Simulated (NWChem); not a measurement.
# C5H12; SMILES CCC(C)C

```xyz
17

C     -0.5108     1.8029     0.0000
C      0.7252     0.9129     0.0000
C      0.4673    -0.6016     0.0000
C     -0.2551    -1.0721    -1.2596
C     -0.2551    -1.0721     1.2596
H     -0.2265     2.8663     0.0000
H     -1.1403     1.6354    -0.8880
H     -1.1403     1.6354     0.8880
H      1.3456     1.1592     0.8798
H      1.3456     1.1592    -0.8798
H      1.4644    -1.0791     0.0000
H     -1.2821    -0.6756    -1.3124
H     -0.3298    -2.1707    -1.2858
H      0.2735    -0.7517    -2.1716
H     -1.2821    -0.6756     1.3124
H      0.2735    -0.7517     2.1716
H     -0.3298    -2.1707     1.2858
```
Atoms are numbered in this order, from 1.

Computed with NWChem. Pople sets run with spherical d functions. Coordinates come from a PBE0/def2-SVP optimisation. Total energies compare along this basis series because the functional is fixed.

```csv
level,basis functions,energy (Ha),highest occupied level (eV),orbital gap (eV),dipole (D),relative time
B3LYP/STO-3G,37,-195.4255,-7.39,17.19,0.07,1
B3LYP/3-21G,69,-196.7028,-8.38,11.13,0.05,1
B3LYP/6-31G*,94,-197.7658,-8.40,10.59,0.09,2
B3LYP/6-31+G*,114,-197.7719,-8.56,8.70,0.14,4
B3LYP/def2-SVP,130,-197.6260,-8.53,9.83,0.08,3
B3LYP/def2-SVPD,196,-197.6394,-8.61,9.02,0.15,7
B3LYP/def2-TZVP,227,-197.8456,-8.58,9.31,0.15,10
B3LYP/6-311++G**,194,-197.8273,-8.59,8.31,0.15,7
```

The last column is a rough cost ratio, cheapest run = 1.
